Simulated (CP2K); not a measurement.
# CH3F3Si (methyltrifluorosilane) at B3LYP/6-31G(d) (spherical functions)

What is the energy change on altering one bond length of CH3F3Si (methyltrifluorosilane) at B3LYP/6-31G* (spherical functions)? 

The results are computed with CP2K 2026.2.

1 further run of the same task is left out (set aside as unsound or not needed).

## Step 1: Starting point

CH3F3Si: 8 atoms, total charge 0, spin state singlet. SMILES: `C[Si](F)(F)F`. Geometry: relaxed at PBE0-D4/def2-TZVP.

Bond lengths: C1–Si2 1.828 Å, Si2–F3 1.579 Å, Si2–F4 1.579 Å, Si2–F5 1.579 Å, C1–H6 1.092 Å, C1–H7 1.092 Å, C1–H8 1.092 Å. Some angles: C1–Si2–F3 111.8°, C1–Si2–F4 111.8°, C1–Si2–F5 111.8°, F3–Si2–F4 107.1°, F3–Si2–F5 107.1°, F4–Si2–F5 107.1°, Si2–C1–H6 110.5°, Si2–C1–H7 110.5°, Si2–C1–H8 110.5°, H6–C1–H7 108.4°.

## Step 2: The energy at B3LYP/6-31G(d) (spherical functions)

The input, calc.inp:

```
&FORCE_EVAL
 METHOD QUICKSTEP
 &DFT
  BASIS_SET_FILE_NAME ./6_31gs.basis
  POTENTIAL_FILE_NAME POTENTIAL
  # Quickstep
  &QS
   METHOD GAPW
   EPS_DEFAULT 1.0E-10
  &END QS
  # real-space grids
  &MGRID
   CUTOFF 280
   REL_CUTOFF 50
   NGRIDS 4
  &END MGRID
  # cluster boundary conditions
  &POISSON
   PERIODIC NONE
   POISSON_SOLVER MULTIPOLE
  &END POISSON
  &SCF
   SCF_GUESS ATOMIC
   EPS_SCF 1.0E-07
   MAX_SCF 150
   ADDED_MOS 5
   &DIAGONALIZATION
    ALGORITHM STANDARD
   &END DIAGONALIZATION
   &MIXING
    METHOD DIRECT_P_MIXING
    ALPHA 0.4
   &END MIXING
  &END SCF
  # exchange and correlation
  &XC
   &XC_FUNCTIONAL
    &HYB_GGA_XC_B3LYP
    &END HYB_GGA_XC_B3LYP
   &END XC_FUNCTIONAL
   &HF
    FRACTION 0.2
    &SCREENING
     EPS_SCHWARZ 1.0E-10
    &END SCREENING
    &MEMORY
     MAX_MEMORY 1050
    &END MEMORY
   &END HF
  &END XC
  # extra output
  &PRINT
   &MOMENTS
    PERIODIC F
    REFERENCE COM
    MAX_MOMENT 1
   &END MOMENTS
   &MO ON
    ENERGIES T
    OCCUPATION_NUMBERS T
    NDIGITS 6
    &EACH
     QS_SCF 0
    &END EACH
    ADD_LAST NUMERIC
   &END MO
   &LOWDIN ON
   &END LOWDIN
   &HIRSHFELD OFF
   &END HIRSHFELD
  &END PRINT
 &END DFT
 &SUBSYS
  # box in angstrom
  &CELL
   ABC 10.6 9.9 10.5
   PERIODIC NONE
  &END CELL
  &COORD
   C     -0.805300    -0.182700     0.524000
   Si     0.702800     0.141500    -0.456400
   F      1.973400    -0.547200     0.179200
   F      0.569400    -0.403000    -1.932400
   F      1.014000     1.686000    -0.557800
   H     -1.002200    -1.255200     0.579500
   H     -0.690300     0.199900     1.540100
   H     -1.669800     0.303700     0.067900
  &END COORD
  &TOPOLOGY
   &CENTER_COORDINATES
   &END CENTER_COORDINATES
  &END TOPOLOGY
  &KIND C
   BASIS_SET 6-31Gs
   POTENTIAL ALL
   LEBEDEV_GRID 194
   RADIAL_GRID 100
  &END KIND
  &KIND Si
   BASIS_SET 6-31Gs
   POTENTIAL ALL
   LEBEDEV_GRID 194
   RADIAL_GRID 100
  &END KIND
  &KIND F
   BASIS_SET 6-31Gs
   POTENTIAL ALL
   LEBEDEV_GRID 194
   RADIAL_GRID 100
  &END KIND
  &KIND H
   BASIS_SET 6-31Gs
   POTENTIAL ALL
   LEBEDEV_GRID 194
   RADIAL_GRID 100
  &END KIND
 &END SUBSYS
&END FORCE_EVAL

&GLOBAL
 PROJECT_NAME calc
 RUN_TYPE ENERGY
 PRINT_LEVEL MEDIUM
&END GLOBAL
```

Run with:

```sh
$ OMP_NUM_THREADS=1 cp2k.psmp calc.inp > calc.out
```

What it wrote:

```text
CP2K| version string:                                       CP2K version 2026.2
[...]
 GLOBAL| Method name                                                        CP2K
[...]
 GLOBAL| Run type                                                         ENERGY
[...]
 DFT| Spin restricted Kohn-Sham (RKS) calculation                            RKS
 DFT| Multiplicity                                                             1
[...]
 DFT| Charge                                                                   0
[...]
 FUNCTIONAL| HYB_GGA_XC_B3LYP:
[...]
 QS| Method:                                                                GAPW
[...]
 QS| Density cutoff [a.u.]:                                                140.0
[...]
 QS| Relative density cutoff [a.u.]:                                        25.0
[...]
                             - Atoms:                                          8
[...]
                             - Spherical basis functions:                     80
[...]
 Number of electrons:                                                         50
[...]
     1 P_Mix/Diag. 0.40E+00    5.2     0.60598882      -629.5955619694 -6.30E+02
[...]
    13 DIIS/Diag.  0.23E-06    1.5     0.00000008      -629.1329887822 -2.27E-13
  *** SCF run converged in    13 steps ***
[...]
  Overlap energy of the core charge distribution:               0.00000269013624
  Self energy of the core charge distribution:               -472.69474479478146
  Core Hamiltonian energy:                                   -181.18071728524595
  Hartree energy:                                             106.39239034133440
  Exchange-correlation energy:                                -15.87509062641490
  Hartree-Fock Exchange energy:                               -11.40994284079658
[...]
                     Mulliken Population Analysis
 #  Atom  Element  Kind  Atomic population                           Net charge
       1     C        1          6.712509                             -0.712509
       2     Si       2         12.736744                              1.263256
       3     F        3          9.378487                             -0.378487
       4     F        3          9.378401                             -0.378401
       5     F        3          9.378241                             -0.378241
       6     H        4          0.805390                              0.194610
       7     H        4          0.805181                              0.194819
       8     H        4          0.805047                              0.194953
 # Total charge                             50.000000                  0.000000
[...]
  Dipole moment [Debye]
    X= -0.1898769E+01 Y= -0.4073564E+00 Z=  0.1234014E+01  Total=      2.3008810
 ENERGY| Total FORCE_EVAL ( QS ) energy [hartree]           -629.132988782168013
[...]
```

Run time: 24 s. Hardware: 1 thread of Arm Neoverse V1, shared host; peak memory 0.61 GiB.

## Step 3: The distorted shape, same level

The input, molecule.inp:

```
&GLOBAL
 PROJECT_NAME molecule
 RUN_TYPE ENERGY
 PRINT_LEVEL MEDIUM
&END GLOBAL

&FORCE_EVAL
 METHOD QS
 &DFT
  BASIS_SET_FILE_NAME ./6_31gs.basis
  POTENTIAL_FILE_NAME POTENTIAL
  CHARGE 0
  MULTIPLICITY 1
  ! Quickstep
  &QS
   METHOD GAPW
   EPS_DEFAULT 1.0E-10
  &END QS
  &MGRID
   CUTOFF 280
   REL_CUTOFF 50
   NGRIDS 4
  &END MGRID
  ! isolated system
  &POISSON
   PERIODIC NONE
   POISSON_SOLVER MULTIPOLE
  &END POISSON
  &SCF
   SCF_GUESS ATOMIC
   EPS_SCF 1.0E-07
   MAX_SCF 100
   ADDED_MOS 5
   &DIAGONALIZATION
    ALGORITHM STANDARD
   &END DIAGONALIZATION
   &MIXING
    METHOD DIRECT_P_MIXING
    ALPHA 0.4
   &END MIXING
  &END SCF
  &XC
   &XC_FUNCTIONAL
    &HYB_GGA_XC_B3LYP
    &END HYB_GGA_XC_B3LYP
   &END XC_FUNCTIONAL
   &HF
    FRACTION 0.2
    &SCREENING
     EPS_SCHWARZ 1.0E-10
     SCREEN_ON_INITIAL_P F
    &END SCREENING
    &INTERACTION_POTENTIAL
     POTENTIAL_TYPE COULOMB
    &END INTERACTION_POTENTIAL
    &MEMORY
     MAX_MEMORY 1050
    &END MEMORY
   &END HF
  &END XC
  &PRINT
   &MOMENTS
    PERIODIC F
    REFERENCE COM
    MAX_MOMENT 1
   &END MOMENTS
   &MO ON
    ENERGIES T
    OCCUPATION_NUMBERS T
    NDIGITS 6
    &EACH
     QS_SCF 0
    &END EACH
    ADD_LAST NUMERIC
   &END MO
   &LOWDIN ON
   &END LOWDIN
   &HIRSHFELD OFF
   &END HIRSHFELD
  &END PRINT
 &END DFT
 &SUBSYS
  &CELL
   ABC [angstrom] 11.7 9.9 10.5
   PERIODIC NONE
  &END CELL
  &COORD
   C     -1.821778     0.368259     0.015521
   Si    -0.313678     0.692459    -0.964879
   F      1.973400    -0.547200     0.179200
   F     -0.447078     0.147959    -2.440879
   F     -0.002478     2.236959    -1.066279
   H     -2.018678    -0.704241     0.071021
   H     -1.706778     0.750859     1.031621
   H     -2.686278     0.854659    -0.440579
  &END COORD
  &TOPOLOGY
   &CENTER_COORDINATES
   &END CENTER_COORDINATES
  &END TOPOLOGY
  &KIND C
   BASIS_SET 6-31Gs
   POTENTIAL ALL
   LEBEDEV_GRID 194
   RADIAL_GRID 100
  &END KIND
  &KIND Si
   BASIS_SET 6-31Gs
   POTENTIAL ALL
   LEBEDEV_GRID 194
   RADIAL_GRID 100
  &END KIND
  &KIND F
   BASIS_SET 6-31Gs
   POTENTIAL ALL
   LEBEDEV_GRID 194
   RADIAL_GRID 100
  &END KIND
  &KIND H
   BASIS_SET 6-31Gs
   POTENTIAL ALL
   LEBEDEV_GRID 194
   RADIAL_GRID 100
  &END KIND
 &END SUBSYS
&END FORCE_EVAL
```

Run with:

```sh
$ OMP_NUM_THREADS=1 cp2k.psmp -i molecule.inp -o molecule.out
```

What it wrote, shortened:

```text
CP2K| version string:                                       CP2K version 2026.2
[...]
 GLOBAL| Method name                                                        CP2K
[...]
 GLOBAL| Run type                                                         ENERGY
[...]
 DFT| Spin restricted Kohn-Sham (RKS) calculation                            RKS
 DFT| Multiplicity                                                             1
[...]
 DFT| Charge                                                                   0
[...]
 FUNCTIONAL| HYB_GGA_XC_B3LYP:
[...]
 QS| Method:                                                                GAPW
[...]
 QS| Density cutoff [a.u.]:                                                140.0
[...]
 QS| Relative density cutoff [a.u.]:                                        25.0
[...]
                             - Atoms:                                          8
[...]
                             - Spherical basis functions:                     80
[...]
 Number of electrons:                                                         50
[...]
     1 P_Mix/Diag. 0.40E+00    5.0     0.58067323      -629.1943733320 -6.29E+02
[...]
    21 DIIS/Diag.  0.56E-07    1.5     0.00000003      -628.9355689164 -4.55E-13
  *** SCF run converged in    21 steps ***
[...]
  Overlap energy of the core charge distribution:               0.00000263714528
  Self energy of the core charge distribution:               -472.69474479478146
  Core Hamiltonian energy:                                   -181.64877683402793
  Hartree energy:                                             107.06538787552807
  Exchange-correlation energy:                                -15.79021895123570
  Hartree-Fock Exchange energy:                               -11.35997649418841
[...]
                     Mulliken Population Analysis
 #  Atom  Element  Kind  Atomic population                           Net charge
       1     C        1          6.698889                             -0.698889
       2     Si       2         12.860499                              1.139501
       3     F        3          9.433121                             -0.433121
       4     F        3          9.341817                             -0.341817
[...]
  Dipole moment [Debye]
    X= -0.5868846E+01 Y=  0.1448502E+01 Z= -0.2987884E+00  Total=      6.0523374
 ENERGY| Total FORCE_EVAL ( QS ) energy [hartree]           -628.935568916354327
[...]
```

It took 36 s on 1 thread of Arm Neoverse V1, shared host; peak memory 0.65 GiB.

## Step 4: What came out

At B3LYP/6-31G* (spherical functions):

```
                                                          quantity          value
                                         first shape: total energy  -629.13299 Eh
                                        first shape: dipole moment         2.30 D
                                          first shape: HOMO energy       -9.91 eV
                                          first shape: LUMO energy        1.37 eV
                                        first shape: HOMO–LUMO gap       11.28 eV
                                     distorted shape: total energy  -628.93557 Eh
                                    distorted shape: dipole moment         6.05 D
                                      distorted shape: HOMO energy       -7.14 eV
                                      distorted shape: LUMO energy       -3.71 eV
                                    distorted shape: HOMO–LUMO gap        3.43 eV
energy change with the Si2–F3 bond stretched from 1.579 to 2.842 Å       5.372 eV
```

One bond (distorted shape) is far stretched, which a spin-restricted single reference describes badly; a broken-symmetry solution may lie lower. With the Si2–F3 bond stretched from 1.579 to 2.842 Å the energy rises by 5.37 eV (518 kJ/mol). The first shape isn't relaxed at this level, so the change isn't measured from a minimum. A restricted reference can't describe the breaking bond well at this length.
